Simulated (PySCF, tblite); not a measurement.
**C5H9BO2: geometry, infrared bands and NMR shifts**

Aim: predict the infrared bands and NMR shifts of C5H9BO2 (`C=CC[C@@H]1COBO1`).

Programs: tblite 0.8.0 and PySCF 2.14.0, with density-fitted response routines of our own. Each step states its level of theory. These are calculated values for one molecule in the gas phase, unless marked as measured. Atoms are numbered from 0 throughout.

**1. The molecule as given**

17 atoms, charge 0, multiplicity 1; geometry from: force field or distance geometry start.

Bonds of the start (Å): C0–C1 1.33, C1–C2 1.50, C2–C3 1.49, C3–C4 1.52, C4–O5 1.40, O5–B6 1.48, B6–O7 1.46, O7–C3 1.42, C0–H8 1.10, C0–H9 1.10, C1–H10 1.10, C2–H11 1.10, C2–H12 1.12, C3–H13 1.10, C4–H14 1.09, C4–H15 1.12, B6–H16 1.20.

**2. Relaxing the molecule with GFN2-xTB**

Job settings and geometry (Å):

```
{"job": {"kind": "relax", "xc": "GFN2-xTB", "basis": "xTB"}, "charge": 0, "multiplicity": 1}
C     -2.836000    -0.190100    -0.097000
C     -1.586900    -0.509900     0.211200
C     -0.667600     0.579000     0.667300
C      0.470600     0.646100    -0.298100
C      1.268700    -0.642900    -0.341300
O      2.352700    -0.216300    -1.115700
B      2.752300     0.955500    -0.303800
O      1.483400     1.537300     0.129700
H     -3.182100     0.847300    -0.027200
H     -3.537100    -0.970400    -0.420100
H     -1.232500    -1.550000     0.155100
H     -0.286400     0.369400     1.681300
H     -1.247100     1.541900     0.694700
H      0.138600     0.995400    -1.281700
H      0.720900    -1.478500    -0.773700
H      1.688200    -0.824700     0.678700
H      3.693600     0.871200     0.430800
```

On the command line:

```
$ OMP_NUM_THREADS=1 python probes_run.py task.json out
```

One launch serves the whole session: the jobs run in the order shown.

What it wrote:

```text
step      E/eV     max force
  0    -670.93405    3.132
  1    -671.27268    1.461
  2    -671.45984    1.495
  3    -671.54490    0.937
  4    -671.67555    1.595
  5    -671.78483    1.357
  6    -671.99518    1.634
  7    -672.16023    1.401
  8    -672.35428    1.037
  9    -672.40733    0.746
 10    -672.45678    0.612
 11    -672.50105    0.612
 12    -672.54793    0.525
 13    -672.57483    0.385
 14    -672.58927    0.389
 15    -672.59928    0.270
 16    -672.60729    0.225
 17    -672.61339    0.185
 18    -672.61692    0.154
 19    -672.62073    0.144
 20    -672.62510    0.146
 21    -672.62961    0.184
 22    -672.63288    0.168
 23    -672.63541    0.154
 24    -672.63837    0.157
 25    -672.64279    0.144
 26    -672.64838    0.166
 27    -672.65294    0.152
 28    -672.65594    0.138
 29    -672.65904    0.110
 30    -672.66228    0.152
 31    -672.66563    0.147
 32    -672.66896    0.141
 33    -672.67238    0.162
 34    -672.67561    0.138
 35    -672.67847    0.101
 36    -672.68018    0.094
 37    -672.68151    0.108
 38    -672.68294    0.101
 39    -672.68433    0.082
 40    -672.68541    0.080
 41    -672.68623    0.074
 42    -672.68693    0.069
 43    -672.68760    0.054
 44    -672.68819    0.060
 45    -672.68869    0.058
 46    -672.68917    0.047
 47    -672.68961    0.050
 48    -672.68994    0.039
 49    -672.69020    0.041
 50    -672.69042    0.039
 51    -672.69064    0.030
 52    -672.69084    0.028
 53    -672.69097    0.028
 54    -672.69106    0.022
 55    -672.69114    0.021
 56    -672.69123    0.021
 57    -672.69132    0.027
 58    -672.69143    0.033
 59    -672.69154    0.027
 60    -672.69164    0.018
 61    -672.69171    0.016
 62    -672.69175    0.014
 63    -672.69178    0.013
 64    -672.69181    0.015
 65    -672.69185    0.013
 66    -672.69189    0.013
 67    -672.69192    0.013
 68    -672.69194    0.013
 69    -672.69196    0.013
 70    -672.69199    0.012
 71    -672.69203    0.015
 72    -672.69208    0.018
 73    -672.69212    0.015
 74    -672.69216    0.017
 75    -672.69221    0.016
 76    -672.69226    0.017
 77    -672.69233    0.020
 78    -672.69242    0.024
 79    -672.69258    0.036
 80    -672.69282    0.048
 81    -672.69315    0.051
 82    -672.69348    0.042
 83    -672.69374    0.031
 84    -672.69391    0.036
 85    -672.69405    0.034
 86    -672.69415    0.024
 87    -672.69421    0.021
 88    -672.69424    0.017
 89    -672.69427    0.012
 90    -672.69430    0.011
 91    -672.69433    0.009
```

Step by step: (not every step is listed)

| step | energy from step 0 (eV) | largest force (eV/Å) |
| --- | --- | --- |
| 0 | 0.0000 | 3.1318 |
| 1 | -0.3386 | 1.4606 |
| 2 | -0.5258 | 1.4945 |
| 3 | -0.6109 | 0.9369 |
| 4 | -0.7415 | 1.5952 |
| 5 | -0.8508 | 1.3569 |
| 6 | -1.0611 | 1.6340 |
| 7 | -1.2262 | 1.4008 |
| 8 | -1.4202 | 1.0368 |
| 15 | -1.6652 | 0.2699 |
| 22 | -1.6988 | 0.1678 |
| 29 | -1.7250 | 0.1095 |
| 36 | -1.7461 | 0.0938 |
| 43 | -1.7536 | 0.0542 |
| 50 | -1.7564 | 0.0392 |
| 57 | -1.7573 | 0.0274 |
| 64 | -1.7578 | 0.0149 |
| 71 | -1.7580 | 0.0150 |
| 78 | -1.7584 | 0.0240 |
| 85 | -1.7600 | 0.0345 |
| 86 | -1.7601 | 0.0237 |
| 87 | -1.7602 | 0.0205 |
| 88 | -1.7602 | 0.0165 |
| 89 | -1.7602 | 0.0116 |
| 90 | -1.7603 | 0.0107 |
| 91 | -1.7603 | 0.0087 |

Close pairs (by a distance rule), those that changed most:

| bond | before (Å) | after (Å) | change (Å) |
| --- | --- | --- | --- |
| O5–B6 | 1.481 | 1.357 | -0.124 |
| B6–O7 | 1.462 | 1.356 | -0.106 |
| C2–C3 | 1.494 | 1.535 | +0.041 |
| B6–H16 | 1.197 | 1.160 | -0.037 |
| C3–C4 | 1.517 | 1.550 | +0.034 |
| C2–H12 | 1.124 | 1.091 | -0.033 |
| C4–H15 | 1.118 | 1.095 | -0.023 |
| C0–H9 | 1.098 | 1.076 | -0.021 |

The next job starts from the end point, and lists it.

**3. Harmonic vibrations with GFN2-xTB**

Job settings and geometry (Å):

```
{"job": {"kind": "ir", "xc": "GFN2-xTB", "basis": "xTB"}, "charge": 0, "multiplicity": 1}
C     -2.950559    -0.069113     0.050572
C     -1.703728    -0.433379     0.282737
C     -0.602839     0.519935     0.624131
C      0.509136     0.498176    -0.433428
C      1.374348    -0.787892    -0.401247
O      2.690095    -0.339954    -0.143199
B      2.671917     1.011751    -0.025190
O      1.436547     1.544526    -0.191237
H     -3.256891     0.962826     0.101502
H     -3.718737    -0.782414    -0.193872
H     -1.420603    -1.476548     0.224491
H     -0.164613     0.260348     1.592341
H     -0.991969     1.537315     0.686573
H      0.068270     0.662749    -1.425337
H      1.361978    -1.327243    -1.352845
H      1.072266    -1.467622     0.402187
H      3.618383     1.646955     0.191910
```

What it wrote:

```text
mode    cm-1     km/mol
  1      54.1      0.25
  2      79.9      0.72
  3      96.7      1.27
  4     202.6      0.04
  5     331.7      2.83
  6     366.7      1.15
  7     412.9     11.85
  8     494.1      7.76
  9     622.8      5.95
 10     706.8      3.25
 11     750.7     11.44
 12     773.5     82.12
 13     861.1      3.70
 14     893.7      6.56
 15     898.6      9.10
 16     915.7      4.99
 17     950.9      1.82
 18    1007.3     21.66
 19    1014.3      8.91
 20    1030.1     13.55
 21    1060.1     27.32
 22    1092.8     11.17
 23    1136.3     18.66
 24    1143.7    145.99
 25    1167.4    278.63
 26    1172.7     33.54
 27    1201.3      6.64
 28    1253.8     16.11
 29    1282.3     70.23
 30    1295.7     26.70
 31    1298.3     12.77
 32    1330.1     16.13
 33    1412.9      2.02
 34    1466.6      3.67
 35    1478.4      1.50
 36    1718.7     12.26
 37    2740.6    119.46
 38    2890.6     32.23
 39    2921.7     40.21
 40    2944.5     30.17
 41    2954.5     40.32
 42    2998.9     15.87
 43    3055.1     40.72
 44    3102.1     19.23
 45    3130.0     45.49
```

The strongest bands and the atoms that carry them (share of the mass-weighted mode):

| cm⁻¹ | km/mol | atoms |
| --- | --- | --- |
| 774 | 82.1 | H16 68 %, B6 30 % |
| 1144 | 146.0 | B6 31 %, O5 23 %, O7 19 %, C4 11 % |
| 1167 | 278.6 | B6 43 %, H13 11 % |
| 1282 | 70.2 | H13 31 %, H10 27 %, C3 11 % |
| 2741 | 119.5 | H16 91 % |
| 2954 | 40.3 | H11 91 % |
| 3055 | 40.7 | H10 90 % |
| 3130 | 45.5 | H9 65 %, H8 24 % |

**4. Shielding tensors: PBE0/pcSseg-1**

Settings changed since step 3:

```diff
@@ -1,2 +1,2 @@
-{"job": {"kind": "ir", "xc": "GFN2-xTB", "basis": "xTB"}, "charge": 0, "multiplicity": 1}
+{"job": {"kind": "nmr", "xc": "PBE0", "basis": "pcSseg-1"}, "charge": 0, "multiplicity": 1}
 C     -2.950559    -0.069113     0.050572
```

With the program's defaults for keys left out, this is: GIAO PBE0/pcSseg-1 NMR shielding, non-relativistic, gas phase.

What it wrote:

```text
coarse grid: 14272 points
cycle   1  E = -370.6455214253  dE =  1.203e+00  |g| = 7.852e-01  |ddm| = 3.591e+00
cycle   2  E = -370.5408452504  dE =  1.047e-01  |g| = 1.109e+00  |ddm| = 1.255e+00
cycle   3  E = -370.7599730027  dE = -2.191e-01  |g| = 8.807e-02  |ddm| = 7.745e-01
cycle   4  E = -370.7613830370  dE = -1.410e-03  |g| = 3.646e-02  |ddm| = 8.918e-02
cycle   5  E = -370.7616840807  dE = -3.010e-04  |g| = 1.311e-02  |ddm| = 3.814e-02
cycle   6  E = -370.7617226924  dE = -3.861e-05  |g| = 4.153e-03  |ddm| = 1.187e-02
cycle   7  E = -370.7617269421  dE = -4.250e-06  |g| = 3.776e-04  |ddm| = 3.176e-03
final grid: 138016 points
cycle   8  E = -370.8319438463  dE = -5.000e-05  |g| = 1.247e-02  |ddm| = 3.312e-02
cycle   9  E = -370.8319172939  dE =  2.655e-05  |g| = 1.756e-02  |ddm| = 1.841e-02
cycle  10  E = -370.8319742288  dE = -5.693e-05  |g| = 1.478e-03  |ddm| = 1.108e-02
cycle  11  E = -370.8319747133  dE = -4.844e-07  |g| = 2.878e-04  |ddm| = 1.302e-03
cycle  12  E = -370.8319747283  dE = -1.503e-08  |g| = 1.527e-04  |ddm| = 2.988e-04
cycle  13  E = -370.8319747339  dE = -5.613e-09  |g| = 3.000e-05  |ddm| = 1.331e-04
cycle  14  E = -370.8319747341  dE = -2.190e-10  |g| = 7.216e-06  |ddm| = 3.373e-05
converged SCF energy = -370.8319747341

GIAO shielding tensors (ppm)
atom      isotropic    diamagn.    paramagn.     s11        s22        s33       span
  0 C       61.234     252.676    -191.441    -52.805     79.269    157.240    210.045
  1 C       45.487     257.946    -212.459    -78.681     51.817    163.326    242.008
  2 C      137.296     247.836    -110.540    121.761    136.537    153.591     31.831
  3 C      105.458     249.549    -144.090     74.054     93.610    148.711     74.657
  4 C      111.931     251.315    -139.384     82.764    103.139    149.891     67.127
  5 O      197.631     391.503    -193.872     55.197    251.755    285.943    230.747
  6 B       73.257     199.628    -126.371     64.541     70.262     84.967     20.426
  7 O      169.684     393.062    -223.378     44.274    213.354    251.423    207.149
  8 H       26.074      30.738      -4.664     22.604     25.433     30.185      7.581
  9 H       26.263      28.811      -2.548     23.274     25.251     30.264      6.991
 10 H       25.877      32.828      -6.951     23.087     24.484     30.061      6.974
 11 H       29.491      31.849      -2.358     26.591     29.291     32.593      6.002
 12 H       28.946      32.396      -3.450     25.242     28.782     32.814      7.573
 13 H       27.321      32.793      -5.472     24.580     26.721     30.662      6.082
 14 H       27.129      31.011      -3.882     23.047     26.750     31.589      8.542
 15 H       27.530      32.244      -4.714     23.146     27.676     31.769      8.623
 16 H       27.779      29.428      -1.648     25.262     26.295     31.781      6.518
```

It took 43 s on 1 thread of Arm Neoverse N1, shared host; peak memory 0.82 GiB.

The references, computed at this level on geometries of the same kind, shield at (ppm): 1H TMS 31.72, 13C TMS 186.9, 17O H2O 336.1, 11B BF3·OEt2 100.1. Their shielding less the atom's gives the shift. The references are single molecules in the gas phase, so shifts against H2O, NH3 or PH3 are not on the usual liquid scales.

| atoms | environment | σ (ppm) | δ (ppm) | δ scaled to CDCl3 |
| --- | --- | --- | --- | --- |
| C1 | alkene CH | 45.5 | 141.4 | 136.1 |
| C0 | terminal =CH2 carbon | 61.2 | 125.7 | 120.8 |
| C3 | sp3 CH bonded to O | 105.5 | 81.5 | 77.6 |
| C4 | sp3 CH2 bonded to O | 111.9 | 75.0 | 71.3 |
| C2 | allylic sp3 CH2 | 137.3 | 49.6 | 46.5 |
| H10 | hydrogen on an alkene CH | 25.88 | 5.84 | 5.61 |
| H8 | hydrogen on a terminal =CH2 carbon | 26.07 | 5.64 | 5.43 |
| H9 | hydrogen on a terminal =CH2 carbon | 26.26 | 5.45 | 5.25 |
| H14 | hydrogen on an sp3 CH2 bonded to O | 27.13 | 4.59 | 4.43 |
| H13 | hydrogen on an sp3 CH bonded to O | 27.32 | 4.40 | 4.25 |
| H15 | hydrogen on an sp3 CH2 bonded to O | 27.53 | 4.19 | 4.05 |
| H16 | hydrogen on a boron bonded to 2 O, in a 5-membered ring | 27.78 | 3.94 | – |
| H12 | hydrogen on an allylic sp3 CH2 | 28.95 | 2.77 | 2.72 |
| H11 | hydrogen on an allylic sp3 CH2 | 29.49 | 2.23 | 2.20 |
| O7 | oxygen bonded to C, B, in a 5-membered ring | 169.7 | 166.4 | – |
| O5 | oxygen bonded to C, B, in a 5-membered ring | 197.6 | 138.4 | – |
| B6 | boron bonded to 2 O, H, in a 5-membered ring | 73.3 | 26.8 | – |

The scaled column applies a straight-line fit of computed shieldings to shifts measured in CDCl3 (root-mean-square error 0.16 ppm for H, 1.9 ppm for C).

The run also stored atomic charges by several schemes (e):

| atoms | Mulliken | IAO | Hirshfeld | ESP fit |
| --- | --- | --- | --- | --- |
| C0 | -0.13 | -0.31 | -0.10 | -0.45 |
| C1 | -0.26 | -0.14 | -0.04 | -0.04 |
| C2 | -0.14 | -0.27 | -0.07 | -0.48 |
| C3 | -0.02 | 0.07 | 0.05 | 0.40 |
| C4 | 0.10 | -0.08 | 0.01 | 0.00 |
| O5 | -0.49 | -0.40 | -0.19 | -0.47 |
| B6 | 0.47 | 0.36 | 0.21 | 0.64 |
| O7 | -0.48 | -0.41 | -0.18 | -0.54 |

Mayer bond orders: C0–C1 1.99, C1–C2 1.02, C2–C3 0.99, C3–C4 1.02, C4–O5 0.89, O5–B6 1.17, B6–O7 1.17, O7–C3 0.87.

Ring of atoms C3, C4, O5, B6, O7: NICS(0) -5.8, NICS(1) -2.6, NICS(1)zz -4.8 ppm.

**5. Summary of results**

```
                                   quantity                                                     value
  strongest single infrared mode (GFN2-xTB)                                     1167 cm⁻¹, 279 km/mol
               zero-point energy (GFN2-xTB)                                             85.4 kcal/mol
     13C shifts against TMS (PBE0/pcSseg-1)                        141.4, 125.7, 81.5, 75.0, 49.6 ppm
      1H shifts against TMS (PBE0/pcSseg-1)  5.84, 5.64, 5.45, 4.59, 4.40, 4.19, 3.94, 2.77, 2.23 ppm
     17O shifts against H2O (PBE0/pcSseg-1)                                          166.4, 138.4 ppm
11B shifts against BF3·OEt2 (PBE0/pcSseg-1)                                                  26.8 ppm
```

In words: The optimisation took 91 steps and gained 1.760 eV; among the bonded pairs, O5–B6 changed most, from 1.481 to 1.357 Å. No mode is imaginary among the 45: a minimum at this level. The strongest single mode, at 1167 cm⁻¹, is spread over many atoms; the largest shares are those of B6, H13. Unscaled tight-binding wavenumbers are off by several per cent, some by more. Its intensities can rank the bands wrongly. The most deshielded carbon is C1 (alkene CH), at 141.4 ppm: the olefinic region. The most deshielded hydrogen is H10 (hydrogen on an alkene CH), at 5.84 ppm: attached to an sp2 carbon and in the plane of the double bond.
